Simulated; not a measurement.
# LiTaO2: magnetic states, part 3 of 3

This session on LiTaO2 sets out to relax the cell, then find which magnetic order is lowest.

DFT PBEsol, scalar-relativistic, plane waves, PAW. The steps go on from the part before.

## (5) Start: large parallel starting moments

Input file input.yaml:

```yaml
crystal:
  lattice:
    - [1.4205321483, 0.8201446182, 5.3569377399]
    - [-1.4205321483, 0.8201446182, 5.3569377399]
    - [0.0, -1.6402892364, 5.3569377399]
  atoms:
    - { symbol: Li, position: [0.0, 0.0, 0.0] }
    - { symbol: Ta, position: [0.5, 0.5, 0.5], spin: 2.5 }
    - { symbol: O, position: [0.2536376218, 0.2536376218, 0.2536376218] }
    - { symbol: O, position: [0.7463623782, 0.7463623782, 0.7463623782] }
basis:
  ecutwfc: 420
kpoints:
  mp_grid: { grid: [18, 18, 18] }
hamiltonian:
  xc: pbesol
scf:
  occupations: { method: gaussian, width: 0.1 }
  lower_state_search: "off"
output:
  forces: true
  stress: true
  eigenvalues: true
  populations: true
magnetization:
  spin_polarized: true
```

Started as:

```bash
dft run input.yaml --threads 1 --pin off --max-ram 2560MiB --backend cpu --events-out ev --progress --plain --runs-dir out
```

What it wrote, shortened:

```text
Warning: RAYON_NUM_THREADS=1 ignored (pool sized by the plan → 1); use --threads N
[...]
Pseudopotentials: kind: paw
Pseudopotential: Li, paw, valence charge 3, recommended cutoff 420 eV (normal), Li.paw
Pseudopotential: Ta, paw, valence charge 13, recommended cutoff 420 eV (normal), Ta.paw
Pseudopotential: O, paw, valence charge 6, recommended cutoff 420 eV (normal), O.paw
Functional definition: PBEsol
[...]
Crystal: 4 atoms, lattice volume = 37.446 Å³
[...]
WARN: the starting moments were not kept: the SCF closed with an absolute magnetisation of 1.7e-6 μB, where they sum to 2.5 μB in size (1 site). That is at most 0.1 of that sum. Measured as dr2_m measures the in/out step, that magnetisation stands 6.5e-13 eV from none, at or under the [...]
        0.000000      -0.000697       0.000000
        0.000000       0.000000       0.002782
  P = ⅓ Tr σ = 0.0005 GPa (0.005 kbar)
--- Band table (eV; the first three rows and the last of 1160) ---
  k-point 0 ↑: bands = ["-54.5266", "-30.7477", "-21.2759", "-20.5222", "-20.5222", "-6.5293", "-5.1293", "5.4577", "8.9557", "8.9557", "9.9479", "10.8330", "10.8330", "13.1405", "14.9161", "14.9161", "17.1697", "18.6708", "18.6708", "20.1507"]
[...]
--- Löwdin populations: 4 sites ---
  site symbol       q [e]    m [muB]
     0     Li      2.2832     0.0000
     1     Ta     12.0446     0.0000
     2      O      6.7605    -0.0000
     3      O      6.7605    -0.0000
  spilling = 0.005398 (of n_electrons = 28.000000)
```

Wall time 65 s (1 thread of Arm Neoverse V2, shared host); peak memory 0.81 GiB.

Read-out: -2783.7657 eV/atom at zero smearing, pressure 0.00 GPa and no gap on the mesh. The moments have vanished. The log warns that the starting moments were lost.

## (6) Magnetic start: antiferromagnetic, doubled cell, propagation vector (0, 0, 1/2)

Input file input.yaml:

```yaml
crystal:
  lattice:
    - [1.4205321483, 0.8201446182, 5.3569377399]
    - [-1.4205321483, 0.8201446182, 5.3569377399]
    - [0.0, -3.2805784729, 10.7138754798]
  atoms:
    - { symbol: Li, position: [0.0, 0.0, 0.0] }
    - { symbol: Ta, position: [0.5, 0.5, 0.25], spin: 1.0 }
    - { symbol: O, position: [0.2536376218, 0.2536376218, 0.1268188109] }
    - { symbol: O, position: [0.7463623782, 0.7463623782, 0.3731811891] }
    - { symbol: Li, position: [0.0, 0.0, 0.5] }
    - { symbol: Ta, position: [0.5, 0.5, 0.75], spin: -1.0 }
    - { symbol: O, position: [0.2536376218, 0.2536376218, 0.6268188109] }
    - { symbol: O, position: [0.7463623782, 0.7463623782, 0.8731811891] }
basis:
  ecutwfc: 420
kpoints:
  mp_grid: { grid: [18, 18, 9] }
hamiltonian:
  xc: pbesol
scf:
  occupations: { method: gaussian, width: 0.1 }
  lower_state_search: "off"
output:
  forces: true
  stress: true
  eigenvalues: true
  populations: true
magnetization:
  spin_polarized: true
```

Started as:

```bash
dft run input.yaml --threads 1 --pin off --max-ram 2560MiB --backend cpu --events-out ev --progress --plain --runs-dir out
```

What it wrote, shortened:

```text
Warning: RAYON_NUM_THREADS=1 ignored (pool sized by the plan → 1); use --threads N
[...]
Pseudopotentials: kind: paw
Pseudopotential: Li, paw, valence charge 3, recommended cutoff 420 eV (normal), Li.paw
Pseudopotential: Ta, paw, valence charge 13, recommended cutoff 420 eV (normal), Ta.paw
Pseudopotential: O, paw, valence charge 6, recommended cutoff 420 eV (normal), O.paw
Functional definition: PBEsol
[...]
Crystal: 8 atoms, lattice volume = 74.893 Å³
[...]
WARN: the starting moments were not kept: the SCF closed with an absolute magnetisation of 3.1e-6 μB, where they sum to 2 μB in size (2 sites). That is at most 0.1 of that sum. Measured as dr2_m measures the in/out step, that magnetisation stands 1.0e-12 eV from none, at or under the [...]
--- Stress (GPa, compression-positive) ---
       -0.000674       0.000000       0.000000
        0.000000      -0.000678       0.000002
        0.000000       0.000004       0.002765
  P = ⅓ Tr σ = 0.0005 GPa (0.005 kbar)
--- Band table (eV; the first three rows and the last of 1550) ---
[...]
--- Löwdin populations: 8 sites ---
  site symbol       q [e]    m [muB]
     0     Li      2.2832     0.0000
     1     Ta     12.0446     0.0000
     2      O      6.7605    -0.0000
     3      O      6.7605    -0.0000
     4     Li      2.2832     0.0000
     5     Ta     12.0446    -0.0000
     6      O      6.7605     0.0000
     7      O      6.7605     0.0000
  spilling = 0.005398 (of n_electrons = 56.000000)
```

Wall time 3.1 min (1 thread of Arm Neoverse V2, shared host); peak memory 2 GiB.

Read-out: -2783.7657 eV/atom at zero smearing, pressure 0.00 GPa and no gap on the mesh. The moments have vanished. The log warns that the starting moments were lost.

## (7) Which state is lowest

All runs keep the base geometry. A propagation vector, in units of the reciprocal vectors, doubles the cell. Energies are extrapolated to zero smearing. The moments by site are integrated in spheres around the atoms, sized by the neighbour distance.

```csv
start,ends,energy above the lowest (meV/atom),site moments (μB),gap on the mesh (eV),pressure (GPa),CPU time
no spin,non-magnetic (imposed),0.00,none,metal,0.0,2.3 min
large parallel starting moments,non-magnetic,0.00,none over 0.05,metal,0.0,65 s
"antiferromagnetic, doubled cell, propagation vector (0, 0, 1/2)",non-magnetic,0.00,none over 0.05,metal,0.0,3.1 min
```

## (8) Summary of results

The summary covers parts 1 to 3. Changes of volume or cell count from the first structure of part 1.

| quantity | value |
| --- | --- |
| relaxed cell (conventional) | a = 2.841 Å, b = 2.841 Å, c = 16.071 Å, α = 90.00°, β = 90.00°, γ = 120.00° |
| space group (0.01 Å) | R-3m (No. 166) |
| volume | 9.36 Å³/atom |
| formation energy (elements from runs with the same settings, not shown) | -2.25 eV/atom |
| magnetic state | non-magnetic from all starts in the table |

What this shows: Relaxation raised the volume by 1.3 %. No start in the table keeps a moment. The runs treat Ta without spin-orbit coupling.
